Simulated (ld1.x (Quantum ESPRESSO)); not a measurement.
# A TM potential for Ce, from input to tests

Task: generate the file, and judge it by its errors in other configurations, its logarithmic derivatives, its ghosts and its cutoff.

The numbers are computed with ld1.x (Quantum ESPRESSO) 7.5 (PBEsol, scalar-relativistic, spin-unpolarised reference atom).

### Step 1. Starting point

Typed settings, in words:

```json
{
 "element": "cerium (Ce, Z = 58)",
 "type": "norm-conserving Troullier–Martins (Kleinman–Bylander form)",
 "frozen core": "[Xe]",
 "valence charge": "4",
 "reference configuration": "4f1 5d1 6s2 6p0",
 "partial waves": "6s (bound): rc 2.95 bohr; 5d (bound): rc 3.65 bohr; 4f (bound): rc 1.65 bohr; 6p (bound, empty): rc 3.60 bohr",
 "local potential": "the p channel",
 "core correction": "Bessel-smoothed model core inside 1.15 bohr"
}
```

### Step 2. Generating the potential

Ce.in

```
 &input
   title='Ce', zed=58., rel=1, dft='PBESOL', iswitch=3,
   config='[Xe] 4f1 5d1 6s2 6p0',
   nld=4, rlderiv=3.95, eminld=-2.0, emaxld=5.0, deld=0.02
 /
 &inputp
   pseudotype=2, tm=.true., lloc=1,
   nlcc=.true., new_core_ps=.true., rcore=1.15,
   file_pseudopw='Ce.UPF', file_wfcaegen='ae.wfc', file_wfcncgen='nc.wfc', file_beta='beta', file_chi='chi'
 /
4
6S  1  0   2.00   0.00  2.95  2.95  0.0
5D  3  2   1.00   0.00  3.65  3.65  0.0
4F  4  3   1.00   0.00  1.65  1.65  0.0
6P  2  1   0.00   0.00  3.60  3.60  0.0
 &test
   configts(1)='4f1 5d1 6s2 6p0'
 /
```

Run with:

```console
$ ld1.x < Ce.in > Ce.out
```

The output, Ce.out (without the banner and most projector matrices):

```text
     Program LD1 v.7.5
     --------------------------- All-electron run ----------------------------

     Ce
     scalar relativistic calculation

     atomic number is 58.00
     dft =PBESOL   lsd =0 sic =0 latt =0  beta=0.20 tr2=1.0E-14
     Exchange-correlation= PBESOL
                           (   1   4  10   8   0   0   0)
     mesh =1255 r(mesh) = 100.94310 a.u. xmin = -7.00 dx = 0.01250
     1 Ry =  13.60569312 eV, c = 137.03599908

     n l     nl                  e(Ry)          e(Ha)          e(eV)
     1 0     1S 1( 2.00)     -2958.5321     -1479.2660    -40252.8793
     2 0     2S 1( 2.00)      -473.7268      -236.8634     -6445.3818
     2 1     2P 1( 6.00)      -424.3235      -212.1617     -5773.2149
     3 0     3S 1( 2.00)      -101.9939       -50.9970     -1387.6982
     3 1     3P 1( 6.00)       -86.2843       -43.1422     -1173.9581
     4 0     4S 1( 2.00)       -20.6234       -10.3117      -280.5954
     4 1     4P 1( 6.00)       -15.4944        -7.7472      -210.8116
     3 2     3D 1(10.00)       -63.9573       -31.9787      -870.1839
     5 0     5S 1( 2.00)        -2.9850        -1.4925       -40.6124
     5 1     5P 1( 6.00)        -1.7070        -0.8535       -23.2247
     4 2     4D 1(10.00)        -8.1141        -4.0570      -110.3976
     4 3     4F 1( 1.00)        -0.3986        -0.1993        -5.4230
     5 2     5D 1( 1.00)        -0.2259        -0.1129        -3.0729
     6 0     6S 1( 2.00)        -0.2771        -0.1385        -3.7700
     6 1     6P 1( 0.00)        -0.0981        -0.0490        -1.3343

     final scf error:  4.6E-15 reached in  33 iterations

     Etot =  -17714.199227 Ry,   -8857.099613 Ha, -241013.958599 eV

     Ekin =   18774.876863 Ry,    9387.438431 Ha,  255445.213020 eV
     Encl =  -42917.060085 Ry,  -21458.530043 Ha, -583916.349258 eV
     Eh   =    6839.617506 Ry,    3419.808753 Ha,   93057.736867 eV
     Exc  =    -411.633511 Ry,    -205.816755 Ha,   -5600.559228 eV

     normalization and overlap integrals

     s(1S/1S) =  1.000000  <r> =   0.0246  <r2> =    0.0008  r(max) =   0.0158
     s(2S/2S) =  1.000000  <r> =   0.1052  <r2> =    0.0131  r(max) =   0.0887
     s(2P/2P) =  1.000000  <r> =   0.0924  <r2> =    0.0104  r(max) =   0.0717
     s(3S/3S) =  1.000000  <r> =   0.2788  <r2> =    0.0888  r(max) =   0.2534
     s(3P/3P) =  1.000000  <r> =   0.2768  <r2> =    0.0888  r(max) =   0.2502
     s(4S/4S) =  1.000000  <r> =   0.6375  <r2> =    0.4584  r(max) =   0.5928
     s(4P/4P) =  1.000000  <r> =   0.6750  <r2> =    0.5180  r(max) =   0.6154
     s(3D/3D) =  1.000000  <r> =   0.2537  <r2> =    0.0758  r(max) =   0.2049
     s(5S/5S) =  1.000000  <r> =   1.5165  <r2> =    2.5839  r(max) =   1.3697
     s(5P/5P) =  1.000000  <r> =   1.7596  <r2> =    3.5105  r(max) =   1.5520
     s(4D/4D) =  1.000000  <r> =   0.7445  <r2> =    0.6428  r(max) =   0.6551
     s(4F/4F) =  1.000000  <r> =   1.1046  <r2> =    1.6254  r(max) =   0.7061
     s(5D/5D) =  1.000000  <r> =   2.9501  <r2> =   10.5232  r(max) =   2.1751
     s(6S/6S) =  1.000000  <r> =   4.3238  <r2> =   21.1457  r(max) =   3.7231
     s(6P/6P) =  1.000000  <r> =   5.8520  <r2> =   39.2808  r(max) =   4.8407

     ------------------------ End of All-electron run ------------------------

     --------------------- Generating NC pseudopotential ---------------------

      Generating local pot.: lloc=1, matching radius rcloc =   3.6000

      Computing core charge for nlcc:

       r > 1.16 : true rho core
      Core charge pseudized with two Bessel functions
      Integrated core pseudo-charge :  21.84

      Wfc   6S  rcut= 2.973  Using Troullier-Martins method

      Wfc   5D  rcut= 3.631  Using Troullier-Martins method

      Wfc   4F  rcut= 1.632  Using Troullier-Martins method

     ------------------- End of pseudopotential generation -------------------

     [... the all-electron block is printed once more ...]


     Computing logarithmic derivative in   3.93860
     Computing logarithmic derivative in   3.93860
     Computing the partial wave expansion
     R is outside the sphere for l=    0 j= 0.00
       no projector for channel:   1
     R is outside the sphere for l=    2 j= 0.00
     R is outside the sphere for l=    3 j= 0.00

     ---------------------- Testing the pseudopotential ----------------------

     Ce
     scalar relativistic calculation

     atomic number is 58.00   valence charge is  4.00
     dft =PBESOL   lsd =0 sic =0 latt =0  beta=0.20 tr2=1.0E-14
     mesh =1255 r(mesh) = 100.94310 xmin = -7.00 dx = 0.01250

     n l     nl             e AE (Ry)        e PS (Ry)    De AE-PS (Ry)
     4 3     4F   1( 1.00)       -0.39859       -0.39858       -0.00000
     3 2     5D   1( 1.00)       -0.22586       -0.22586        0.00000
     1 0     6S   1( 2.00)       -0.27709       -0.27709       -0.00000
     2 1     6P   1( 0.00)       -0.09807       -0.09807        0.00000

     eps = 1.5E-16  iter =  4

     Etot =  -17714.199227 Ry,   -8857.099613 Ha, -241013.958599 eV
     Etotps =   -45.413867 Ry,     -22.706934 Ha,    -617.887139 eV

     Ekin =      20.017010 Ry,      10.008505 Ha,     272.345300 eV
     Encl =      -8.768761 Ry,      -4.384380 Ha,    -119.305071 eV
     Ehrt =       4.726634 Ry,       2.363317 Ha,      64.309128 eV
     Ecxc =     -43.290239 Ry,     -21.645119 Ha,    -588.993702 eV
     (Ecc =     -39.709719 Ry,     -19.854859 Ha,    -540.278251 eV)
     Epseu=     -18.098512 Ry,      -9.049256 Ha,    -246.242795 eV

     ---------------------- End of pseudopotential test ----------------------
```

Run time: 1.6 s. Hardware: 1 thread of Neoverse-V2, shared host. This counts the later configuration tests of the new file too.

All-electron and pseudo partial waves u(r) = r·R(r), from the program's wave files:

```csv
r (bohr),5d AE,5d PS,4f AE,4f PS
0.182,0.1700,0.0020,0.1900,0.0216
0.365,-0.1199,0.0154,0.6343,0.2514
0.548,-0.2757,0.0490,0.8948,0.7254
0.730,-0.1931,0.1064,0.9505,1.0565
0.912,-0.0102,0.1855,0.8987,1.0494
1.095,0.1812,0.2797,0.8059,0.8788
1.277,0.3411,0.3771,0.7055,0.7211
1.460,0.4614,0.4674,0.6092,0.6098
1.642,0.5426,0.5402,0.5225,0.5225
1.825,0.5920,0.5914,0.4458,0.4458
2.007,0.6161,0.6195,0.3799,0.3799
2.190,0.6217,0.6276,0.3233,0.3233
2.372,0.6142,0.6203,0.2756,0.2756
2.555,0.5978,0.6024,0.2351,0.2351
2.738,0.5758,0.5785,0.2010,0.2010
2.920,0.5506,0.5518,0.1724,0.1724
3.102,0.5237,0.5240,0.1484,0.1484
3.285,0.4959,0.4959,0.1279,0.1279
3.468,0.4680,0.4680,0.1107,0.1107
3.650,0.4406,0.4406,0.0960,0.0960
3.832,0.4139,0.4139,0.0835,0.0835
4.015,0.3877,0.3877,0.0727,0.0727
4.198,0.3626,0.3626,0.0634,0.0634
4.380,0.3385,0.3385,0.0554,0.0554
4.562,0.3155,0.3155,0.0485,0.0485
4.745,0.2934,0.2934,0.0424,0.0424
```

(Part 1 of 2 ends here.)
